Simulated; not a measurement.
# MgHgO2 (ordered alloy on zincblende lattice): maximally localised Wannier functions, part 2 of 3

Aim: build maximally localised Wannier functions for MgHgO2 (ordered alloy on zincblende lattice) from several sets of trial orbitals, and check spreads and centres, and how well the models interpolate the bands. The runs, in order: PBE, anion s p, 6×6×4; PBE, anion s p, 4×4×2; PBE, anion s p, 8×8×6; PBE, anion p, 6×6×4; PBE, metal d and anion p, 6×6×4; PBE, metal d, 6×6×4; r2SCAN, anion s p, 6×6×4; r2SCAN, metal d and anion p, 6×6×4; HSE06, anion s p, 6×6×4; HSE06, anion p, 6×6×4 (level, trial orbitals, Wannier mesh).

Plane waves, PAW; no spin-orbit coupling unless a run is so named. The steps go on from the part before.

## (5) PBE, anion p, 6×6×4

Input file input.yaml:

```yaml
crystal:
  lattice:
    - [3.3878496251, 0.0, 0.0]
    - [0.0, 3.3878496251, 0.0]
    - [0.0, 0.0, 5.0394973193]
  atoms:
    - { symbol: Mg, position: [0.0, 0.0, 0.0] }
    - { symbol: O, position: [0.0, 0.5, 0.2023172479] }
    - { symbol: Hg, position: [0.5, 0.5, 0.5] }
    - { symbol: O, position: [0.5, 0.0, 0.7976827521] }
kpoints:
  mp_grid: { grid: [6, 6, 4] }
  band_path:
    path:
      - [[0.0, 0.0, 0.0], [6.342856728315e-53, 0.5, 2.780375058242e-68], [0.5, 0.5, 7.39005342065e-34], [0.0, 0.0, 0.0], [-8.217692508207e-51, 1.951802815081e-84, 0.5], [-8.217692508207e-51, 0.5, 0.5], [0.5, 0.5, 0.5], [-8.217692508207e-51, 1.951802815081e-84, 0.5]]
      - [[6.342856728315e-53, 0.5, 2.780375058242e-68], [-8.217692508207e-51, 0.5, 0.5]]
      - [[0.5, 0.5, 7.39005342065e-34], [0.5, 0.5, 0.5]]
    npoints: 10
hamiltonian:
  xc: pbe
scf:
  occupations: { method: fermi_dirac, width: 0.02 }
  n_extra_bands: 6
output:
  forces: false
  stress: false
  eigenvalues: true
  wannier:
    kmesh: [6, 6, 4]
    projections: [{ species: O, l: p, shell: 2 }]
    minimise: true
    write_hr: true
    conv_tol: 1.0e-08
    max_iter: 3000
```

Run with:

```bash
$ dft run input.yaml --threads 4 --pin off --max-ram 3686MiB --backend cpu --events-out ev --progress --plain --runs-dir out
```

What it wrote:

```text
Warning: RAYON_NUM_THREADS=4 ignored (pool sized by the plan → 4); use --threads N
scf.n_extra_bands = 6 over 21 filled bands (N_el = 42.0): the run solves 27 bands
Engine: dft, aarch64-unknown-linux-gnu
Pseudopotentials: kind: paw
Pseudopotential: Mg, paw, valence charge 10, recommended cutoff 420 eV (normal), Mg.paw
Pseudopotential: O, paw, valence charge 6, recommended cutoff 420 eV (normal), O.paw
Pseudopotential: Hg, paw, valence charge 20, recommended cutoff 420 eV (normal), Hg.paw
Functional definition: PBE
  parameter kappa = 0.804
  parameter beta = 0.06672455060314922
  exchange = pbe_x(kappa = kappa, mu = beta*pi^2/3)
  correlation = pbe_c(beta = beta)
Crystal: 4 atoms, lattice volume = 57.841 Å³
Basis set: ecut = 420 eV, 1109 PW (Γ)
Bands: 27, of which v1, the nominal top of the filled ones, is band 21 counted from 1 (20 counted from 0)
Symmetry: 8 space group operations
Space group: P-4m2 (ITA 115), of the structure as read, at distance tolerance 3.9e-5 Å
k-points: 30 of 144 (time reversal used)
Non-local potential: Mg, projectors of the file, l = 0: 3, l = 1: 2, l = 2: 1
Non-local potential: O, projectors of the file, l = 0: 2, l = 1: 2, l = 2: 1
Non-local potential: Hg, projectors of the file, l = 0: 3, l = 1: 2, l = 2: 2, l = 3: 1
PAW form: soft (Blöchl's): semilocal exchange-correlation on the pseudo side does not see the compensation charge
PAW one-centre angular grid: Mg, 110 points (default); XC on 64 Gauss nodes
PAW one-centre angular grid: O, 110 points (default); XC on 64 Gauss nodes
PAW one-centre angular grid: Hg, 590 points (default); XC on 64 Gauss nodes
Initial density: superposition of atomic densities (neutral atoms: chi_scale 0, normalization atom), corrected by the library's trained network
Initial wavefunctions: pseudopotential atomic-orbital guess
Functional: x = pbe(κ = 0.804, μ = 0.2195149727645171), c = pbe(β = 0.06672455060314922)
SCF iter   1: F=—  HF=-16872.647667 eV  |F-HF|=—  |Δ(HF+E_count)|=         —  Δρ=2.22e-3  dr2=2.05e-3  ethr=1.77e-3  ⟨swp⟩=5.9  Hψ=3355  notcnv=0
preconditioner: auto → Kerker (q_TF=auto, 2.587 Å⁻¹)  [metal: Δε(μ)=0.028 eV  Ē_g=13.668 eV  σ=0.020 eV  W_gap=0.31  n_scr=16 (ndim 8)  ℏωp=24.9 eV  f_vac=0.053  D(μ)=0.45/eV (n_scr^D=0)]
SCF iter   2: F=—  HF=-16872.648564 eV  |F-HF|=—  |Δ(HF+E_count)|=   8.97e-4  Δρ=1.10e-3  dr2=5.59e-4  ethr=4.88e-6  ⟨swp⟩=2.8  Hψ=1581  notcnv=0  defer=34
SCF iter   3: F=—  HF=-16872.648588 eV  |F-HF|=—  |Δ(HF+E_count)|=   2.34e-5  Δρ=3.61e-4  dr2=1.35e-4  ethr=1.33e-6  ⟨swp⟩=2.3  Hψ=1137  notcnv=0  defer=34
SCF iter   4: F=—  HF=-16872.648599 eV  |F-HF|=—  |Δ(HF+E_count)|=   1.15e-5  Δρ=1.61e-4  dr2=4.36e-5  ethr=3.22e-7  ⟨swp⟩=2.0  Hψ=938  notcnv=0  defer=34
SCF iter   5: F=—  HF=-16872.648604 eV  |F-HF|=—  |Δ(HF+E_count)|=   4.81e-6  Δρ=8.53e-5  dr2=5.81e-6  ethr=1.04e-7  ⟨swp⟩=2.0  Hψ=939  notcnv=0  defer=34
SCF iter   6: F=—  HF=-16872.648604 eV  |F-HF|=—  |Δ(HF+E_count)|=   2.68e-7  Δρ=3.11e-5  dr2=7.47e-7  ethr=1.38e-8  ⟨swp⟩=2.0  Hψ=1139  notcnv=0  defer=34
SCF iter   7: F=-16872.648604 eV  HF=-16872.648604 eV  |F-HF|=5.58e-8  |Δ(HF+E_count)|=   8.59e-8  Δρ=8.69e-6  dr2=6.04e-8  ethr=2.38e-10  ⟨swp⟩=4.9  Hψ=2832  notcnv=0
SCF 1 converged in 7 iterations: F = -16872.648604 eV  dr2 = 6.04e-8
NSCF: frozen V_eff on 93 k-points
NSCF: frozen V_eff on 33 k-points
the Wannier pass solved 33 of the 144 points of its mesh, and has the states at the others by symmetry: states obtained by the crystal's operations at points that were solved too leave a residual of 3.77e-13 eV (read by the count's bands and the next), within 6.67e-6 eV
SCF converged after 7 iterations
Free energy (F): -16872.648604 eV
Harris-Foulkes:  -16872.648604 eV  (|F-HF|=5.58e-8)
Internal energy: -16872.648004 eV  (E = F + TS)
E sigma→0 (E₀):  -16872.648304 eV
Entropy (-TS):   -0.000600 eV (-0.150 meV/atom)
Fermi energy:    8.137889 eV
--- Per-component energies (eV) ---
  E_band       = -773.695358
  E_kinetic    = 1029.573287
  E_local      = -5016.088535  (includes V_loc(G=0)·N_el)
  E_nonlocal   = 266.232853
  E_hartree    = 1985.934880
  E_xc         = -396.792237
  E_vxc        = -487.738495  (∫ρ·V_xc dr)
  E_paw        = -10551.924860  (= ΣΔE_a)
  E_vpaw       = -537.548013  (= ΣTr[D̂ρ^β])
  E_aug_tail   = 0.005749  (compensation charges beyond the density's cutoff)
  E_ewald      = -4189.589141
  E_smearing   = -0.000600  (= −TS)
  E_closure    = 0.000000  (closes the sum)
  Σ components = -16872.648604   (vs F -16872.648604, Δ=0.00e0)
--- Band table (eV; the first three rows and the last of 30) ---
  k-point 0: bands = ["-104.6189", "-64.4804", "-53.1346", "-53.1346", "-53.1020", "-31.2691", "-31.2243", "-31.2243", "-8.8609", "-8.1843", "2.3579", "2.4183", "2.7463", "2.7463", "3.6581", "4.5432", "6.1590", "6.1590", "7.1138", "8.1136", "8.1136", "8.1361", "14.1219", "17.2064", "19.1449", "20.3153", "20.3153"]
  k-point 1: bands = ["-104.6189", "-64.4804", "-53.1346", "-53.1346", "-53.1020", "-31.2691", "-31.2243", "-31.2243", "-8.7805", "-8.2659", "2.1930", "2.5037", "2.7111", "2.7111", "3.6585", "4.4880", "6.3160", "6.3160", "6.7538", "7.9878", "7.9878", "9.1991", "13.4071", "17.3816", "19.4429", "20.2239", "20.2239"]
  k-point 2: bands = ["-104.6189", "-64.4804", "-53.1346", "-53.1346", "-53.1020", "-31.2691", "-31.2243", "-31.2243", "-8.6572", "-8.3903", "2.0950", "2.5269", "2.6772", "2.6772", "3.6588", "4.4130", "6.4986", "6.4986", "6.6518", "7.8352", "7.8352", "10.3424", "12.4084", "17.5686", "19.7597", "20.1404", "20.1404"]
  k-point 29: bands = ["-104.6186", "-64.4793", "-53.1437", "-53.1437", "-53.1003", "-31.2653", "-31.2387", "-31.2387", "-8.2176", "-8.2176", "2.4211", "2.9108", "3.1913", "3.1913", "3.5758", "5.0222", "5.4968", "5.6768", "6.1965", "6.1965", "6.6403", "13.5591", "14.8321", "14.8321", "17.9342", "18.3833", "18.3833"]
Wannier search: line search 1 of at most 3000: gauge-dependent spread (as the search counts it) 0.4488287 Å², largest recent change 9.7e-2 Å² and fall left 9.0e-5 Å² against conv_tol 1.0e-8 Å², 0 stops escaped
```

It took 4 s on 4 threads of Arm Neoverse V1, shared host; peak memory 0.36 GiB.

wannier.win names the bands that the functions span: combinations of 11-21 (counted from 1; 21 are filled). Combinations are drawn from entangled bands, so such a model needn't follow any one band.

The head of wannier.spreads.toml:

```toml
omega_i_ang2 = 11.771234239880215
omega_d_ang2 = 0.025430263846560473
omega_od_ang2 = 0.27494068278893496
omega_total_ang2 = 12.071605186515711
least_projectability = 0.5393593384684039
b_vectors_match_mmn = true
n_iter = 17
converged = true
rejected_fitted_steps = 0
```

The functions (centres in Å, on-site energies from the highest level of the last filled band):

```tsv
n	x	y	z	spread (Å²)	on-site (eV)	nearest atoms	distance (Å)
1	0.217	1.694	1.320	2.300	-1.832	O2	0.37
2	-0.217	1.694	1.320	2.300	-1.832	O2	0.37
3	0.000	1.694	1.116	1.435	-1.931	O2	0.10
4	1.694	-0.217	3.719	2.300	-1.832	O4	0.37
5	1.694	0.000	3.924	1.435	-1.931	O4	0.10
6	1.694	0.217	3.719	2.300	-1.832	O4	0.37
```

The largest hoppings ⟨m, 0|H|n, R⟩, one of each Hermitian pair (signs follow the phases of the functions):

```tsv
m	n	R	distance (Å)	t (eV)
6	4	0 1 0	2.95	0.738
1	2	1 0 0	2.95	0.738
1	6	0 0 0	3.18	-0.507
1	4	0 1 0	3.18	0.507
6	2	1 0 0	3.18	0.507
4	2	1 -1 0	3.18	-0.507
2	2	1 0 0	3.39	0.281
6	6	0 1 0	3.39	0.281
```

Interpolated bands at the corners of the path, eV from the highest level of the last filled band:

```tsv
point	e1	e2	e3	e4	e5	e6
Γ	-3.70	-1.95	-1.95	-1.00	-0.01	-0.01
X	-3.57	-2.77	-1.77	-1.62	-1.31	-0.34
M	-3.26	-2.40	-2.04	-1.56	-1.39	-1.39
Γ	-3.70	-1.95	-1.95	-1.00	-0.01	-0.01
Z	-3.79	-1.62	-1.62	-1.49	-0.30	-0.30
R	-4.52	-3.84	-1.33	-0.82	-0.75	-0.23
A	-3.09	-2.64	-2.53	-1.92	-1.92	-1.48
Z	-3.79	-1.62	-1.62	-1.49	-0.30	-0.30
X	-3.57	-2.77	-1.77	-1.62	-1.31	-0.34
R	-4.52	-3.84	-1.33	-0.82	-0.75	-0.23
M	-3.26	-2.40	-2.04	-1.56	-1.39	-1.39
A	-3.09	-2.64	-2.53	-1.92	-1.92	-1.48
```

Along the path each interpolated band stays within 0.56, 0.15, 0.09, 0.08, 0.17, 0.07 eV of the nearest computed level, from the lowest band up.

## (6) PBE, metal d and anion p, 6×6×4

Edit input.yaml of step 5 so:

```diff
@@ -29,3 +29,3 @@
     kmesh: [6, 6, 4]
-    projections: [{ species: O, l: p, shell: 2 }]
+    projections: [{ species: Hg, l: d, shell: 5 }, { species: O, l: p, shell: 2 }]
     minimise: true
```

Run with:

```bash
$ dft run input.yaml --threads 4 --pin off --max-ram 3686MiB --backend cpu --events-out ev --progress --plain --runs-dir out
```

What it wrote:

```text
Warning: RAYON_NUM_THREADS=4 ignored (pool sized by the plan → 4); use --threads N
scf.n_extra_bands = 6 over 21 filled bands (N_el = 42.0): the run solves 27 bands
Engine: dft, aarch64-unknown-linux-gnu
Pseudopotentials: kind: paw
Pseudopotential: Mg, paw, valence charge 10, recommended cutoff 420 eV (normal), Mg.paw
Pseudopotential: O, paw, valence charge 6, recommended cutoff 420 eV (normal), O.paw
Pseudopotential: Hg, paw, valence charge 20, recommended cutoff 420 eV (normal), Hg.paw
Functional definition: PBE
  parameter kappa = 0.804
  parameter beta = 0.06672455060314922
  exchange = pbe_x(kappa = kappa, mu = beta*pi^2/3)
  correlation = pbe_c(beta = beta)
Crystal: 4 atoms, lattice volume = 57.841 Å³
Basis set: ecut = 420 eV, 1109 PW (Γ)
Bands: 27, of which v1, the nominal top of the filled ones, is band 21 counted from 1 (20 counted from 0)
Symmetry: 8 space group operations
Space group: P-4m2 (ITA 115), of the structure as read, at distance tolerance 3.9e-5 Å
k-points: 30 of 144 (time reversal used)
Non-local potential: Mg, projectors of the file, l = 0: 3, l = 1: 2, l = 2: 1
Non-local potential: O, projectors of the file, l = 0: 2, l = 1: 2, l = 2: 1
Non-local potential: Hg, projectors of the file, l = 0: 3, l = 1: 2, l = 2: 2, l = 3: 1
PAW form: soft (Blöchl's): semilocal exchange-correlation on the pseudo side does not see the compensation charge
PAW one-centre angular grid: Mg, 110 points (default); XC on 64 Gauss nodes
PAW one-centre angular grid: O, 110 points (default); XC on 64 Gauss nodes
PAW one-centre angular grid: Hg, 590 points (default); XC on 64 Gauss nodes
Initial density: superposition of atomic densities (neutral atoms: chi_scale 0, normalization atom), corrected by the library's trained network
Initial wavefunctions: pseudopotential atomic-orbital guess
Functional: x = pbe(κ = 0.804, μ = 0.2195149727645171), c = pbe(β = 0.06672455060314922)
SCF iter   1: F=—  HF=-16872.647667 eV  |F-HF|=—  |Δ(HF+E_count)|=         —  Δρ=2.22e-3  dr2=2.05e-3  ethr=1.77e-3  ⟨swp⟩=5.9  Hψ=3355  notcnv=0
preconditioner: auto → Kerker (q_TF=auto, 2.587 Å⁻¹)  [metal: Δε(μ)=0.028 eV  Ē_g=13.668 eV  σ=0.020 eV  W_gap=0.31  n_scr=16 (ndim 8)  ℏωp=24.9 eV  f_vac=0.053  D(μ)=0.45/eV (n_scr^D=0)]
SCF iter   2: F=—  HF=-16872.648564 eV  |F-HF|=—  |Δ(HF+E_count)|=   8.97e-4  Δρ=1.10e-3  dr2=5.59e-4  ethr=4.88e-6  ⟨swp⟩=2.8  Hψ=1581  notcnv=0  defer=34
SCF iter   3: F=—  HF=-16872.648588 eV  |F-HF|=—  |Δ(HF+E_count)|=   2.34e-5  Δρ=3.61e-4  dr2=1.35e-4  ethr=1.33e-6  ⟨swp⟩=2.3  Hψ=1137  notcnv=0  defer=34
SCF iter   4: F=—  HF=-16872.648599 eV  |F-HF|=—  |Δ(HF+E_count)|=   1.15e-5  Δρ=1.61e-4  dr2=4.36e-5  ethr=3.22e-7  ⟨swp⟩=2.0  Hψ=938  notcnv=0  defer=34
SCF iter   5: F=—  HF=-16872.648604 eV  |F-HF|=—  |Δ(HF+E_count)|=   4.81e-6  Δρ=8.53e-5  dr2=5.81e-6  ethr=1.04e-7  ⟨swp⟩=2.0  Hψ=939  notcnv=0  defer=34
SCF iter   6: F=—  HF=-16872.648604 eV  |F-HF|=—  |Δ(HF+E_count)|=   2.68e-7  Δρ=3.11e-5  dr2=7.47e-7  ethr=1.38e-8  ⟨swp⟩=2.0  Hψ=1139  notcnv=0  defer=34
SCF iter   7: F=-16872.648604 eV  HF=-16872.648604 eV  |F-HF|=5.58e-8  |Δ(HF+E_count)|=   8.59e-8  Δρ=8.69e-6  dr2=6.04e-8  ethr=2.38e-10  ⟨swp⟩=4.9  Hψ=2832  notcnv=0
SCF 1 converged in 7 iterations: F = -16872.648604 eV  dr2 = 6.04e-8
NSCF: frozen V_eff on 93 k-points
NSCF: frozen V_eff on 33 k-points
the Wannier pass solved 33 of the 144 points of its mesh, and has the states at the others by symmetry: states obtained by the crystal's operations at points that were solved too leave a residual of 3.77e-13 eV (read by the count's bands and the next), within 6.67e-6 eV
SCF converged after 7 iterations
Free energy (F): -16872.648604 eV
Harris-Foulkes:  -16872.648604 eV  (|F-HF|=5.58e-8)
Internal energy: -16872.648004 eV  (E = F + TS)
E sigma→0 (E₀):  -16872.648304 eV
Entropy (-TS):   -0.000600 eV (-0.150 meV/atom)
Fermi energy:    8.137889 eV
--- Per-component energies (eV) ---
  E_band       = -773.695358
  E_kinetic    = 1029.573287
  E_local      = -5016.088535  (includes V_loc(G=0)·N_el)
  E_nonlocal   = 266.232853
  E_hartree    = 1985.934880
  E_xc         = -396.792237
  E_vxc        = -487.738495  (∫ρ·V_xc dr)
  E_paw        = -10551.924860  (= ΣΔE_a)
  E_vpaw       = -537.548013  (= ΣTr[D̂ρ^β])
  E_aug_tail   = 0.005749  (compensation charges beyond the density's cutoff)
  E_ewald      = -4189.589141
  E_smearing   = -0.000600  (= −TS)
  E_closure    = 0.000000  (closes the sum)
  Σ components = -16872.648604   (vs F -16872.648604, Δ=0.00e0)
--- Band table (eV; the first three rows and the last of 30) ---
  k-point 0: bands = ["-104.6189", "-64.4804", "-53.1346", "-53.1346", "-53.1020", "-31.2691", "-31.2243", "-31.2243", "-8.8609", "-8.1843", "2.3579", "2.4183", "2.7463", "2.7463", "3.6581", "4.5432", "6.1590", "6.1590", "7.1138", "8.1136", "8.1136", "8.1361", "14.1219", "17.2064", "19.1449", "20.3153", "20.3153"]
  k-point 1: bands = ["-104.6189", "-64.4804", "-53.1346", "-53.1346", "-53.1020", "-31.2691", "-31.2243", "-31.2243", "-8.7805", "-8.2659", "2.1930", "2.5037", "2.7111", "2.7111", "3.6585", "4.4880", "6.3160", "6.3160", "6.7538", "7.9878", "7.9878", "9.1991", "13.4071", "17.3816", "19.4429", "20.2239", "20.2239"]
  k-point 2: bands = ["-104.6189", "-64.4804", "-53.1346", "-53.1346", "-53.1020", "-31.2691", "-31.2243", "-31.2243", "-8.6572", "-8.3903", "2.0950", "2.5269", "2.6772", "2.6772", "3.6588", "4.4130", "6.4986", "6.4986", "6.6518", "7.8352", "7.8352", "10.3424", "12.4084", "17.5686", "19.7597", "20.1404", "20.1404"]
  k-point 29: bands = ["-104.6186", "-64.4793", "-53.1437", "-53.1437", "-53.1003", "-31.2653", "-31.2387", "-31.2387", "-8.2176", "-8.2176", "2.4211", "2.9108", "3.1913", "3.1913", "3.5758", "5.0222", "5.4968", "5.6768", "6.1965", "6.1965", "6.6403", "13.5591", "14.8321", "14.8321", "17.9342", "18.3833", "18.3833"]
Wannier search: line search 1 of at most 3000: gauge-dependent spread (as the search counts it) 0.4557062 Å², largest recent change 1.3e-1 Å² and fall left 9.0e-5 Å² against conv_tol 1.0e-8 Å², 0 stops escaped
```

Wall time 4.3 s (4 threads of Arm Neoverse V1, shared host); peak memory 0.36 GiB.

wannier.win, as written (k points left out):

```
! dft wannier90 interface
! projections by site (counted from 0) and shell: 2 5D, 1 2P, 3 2P
! states of the run's bands (counted from 1): 11-21
! their least projectability: 0.6168
num_bands = 11
num_wann  = 11
num_iter  = 2000
conv_tol = 1e-8
conv_window = 5
guiding_centres = true
write_hr = true

begin unit_cell_cart
Ang
  3.3878496251  0.0  0.0
  0.0  3.3878496251  0.0
  0.0  0.0  5.0394973193
end unit_cell_cart

begin atoms_frac
Mg  0.0  0.0  0.0
O  0.0  0.5  0.2023172479
Hg  0.5  0.5  0.5
O  0.5  0.0  0.7976827521
end atoms_frac

mp_grid = 6 6 4
```

wannier.win names the bands that the functions span: 11-21 (counted from 1; 21 are filled).

The head of wannier.spreads.toml:

```toml
omega_i_ang2 = 10.669568581881734
omega_d_ang2 = 0.0064063004616008315
omega_od_ang2 = 0.40649090179551145
omega_total_ang2 = 11.082465784138845
least_projectability = 0.6168143386194246
b_vectors_match_mmn = true
n_iter = 23
converged = true
rejected_fitted_steps = 1
```

The functions (centres in Å, on-site energies from the highest level of the last filled band):

```tsv
n	x	y	z	spread (Å²)	on-site (eV)	nearest atoms	distance (Å)
1	1.742	1.694	2.534	0.794	-4.437	Hg3	0.05
2	1.646	1.694	2.534	0.794	-4.437	Hg3	0.05
3	1.694	1.742	2.506	0.794	-4.437	Hg3	0.05
4	1.694	1.646	2.506	0.794	-4.437	Hg3	0.05
5	1.694	1.694	2.520	0.741	-4.716	Hg3	0.00
6	-0.125	1.694	1.127	1.319	-2.550	O2	0.16
7	0.125	1.694	1.127	1.319	-2.550	O2	0.16
8	0.000	1.694	1.015	0.944	-2.245	O2	0.00
9	1.694	-0.125	3.912	1.319	-2.550	O4	0.16
10	1.694	0.000	4.024	0.944	-2.245	O4	0.00
11	1.694	0.125	3.912	1.319	-2.550	O4	0.16
```

The largest hoppings ⟨m, 0|H|n, R⟩, one of each Hermitian pair (signs follow the phases of the functions):

```tsv
m	n	R	distance (Å)	t (eV)
4	9	0 1 0	2.14	-1.114
2	6	1 0 0	2.14	1.114
1	7	0 0 0	2.14	1.114
3	11	0 0 0	2.14	1.114
3	11	0 1 0	2.26	0.612
1	7	1 0 0	2.26	0.612
2	6	0 0 0	2.26	0.612
4	9	0 0 0	2.26	-0.612
4	11	0 0 0	2.07	-0.538
2	7	0 0 0	2.07	-0.538
1	6	1 0 0	2.07	-0.538
3	9	0 1 0	2.07	0.538
7	6	1 0 0	3.14	-0.530
11	9	0 1 0	3.14	0.530
```

Interpolated bands at the corners of the path, eV from the highest level of the last filled band (the lowest 3 left out):

```tsv
point	e4	e5	e6	e7	e8	e9	e10	e11
Γ	-5.37	-4.46	-3.57	-1.95	-1.95	-1.00	0.00	0.00
X	-4.91	-4.69	-3.51	-2.76	-1.75	-1.54	-1.31	-0.33
M	-5.12	-4.44	-2.83	-2.38	-2.04	-1.56	-1.38	-1.38
Γ	-5.37	-4.46	-3.57	-1.95	-1.95	-1.00	0.00	0.00
Z	-5.44	-4.45	-3.70	-1.61	-1.61	-1.46	-0.28	-0.28
R	-5.05	-4.91	-3.84	-3.76	-1.33	-0.81	-0.73	-0.22
A	-4.92	-4.54	-3.09	-2.62	-2.44	-1.92	-1.92	-1.47
Z	-5.44	-4.45	-3.70	-1.61	-1.61	-1.46	-0.28	-0.28
X	-4.91	-4.69	-3.51	-2.76	-1.75	-1.54	-1.31	-0.33
R	-5.05	-4.91	-3.84	-3.76	-1.33	-0.81	-0.73	-0.22
M	-5.12	-4.44	-2.83	-2.38	-2.04	-1.56	-1.38	-1.38
A	-4.92	-4.54	-3.09	-2.62	-2.44	-1.92	-1.92	-1.47
```

Along the path each interpolated band stays within 0.00, 0.00, 0.00, 0.00, 0.00, 0.01, 0.01, 0.02, 0.04, 0.15, 0.02 eV of the nearest computed level, from the lowest band up.

(Part 2 of 3 ends here.)
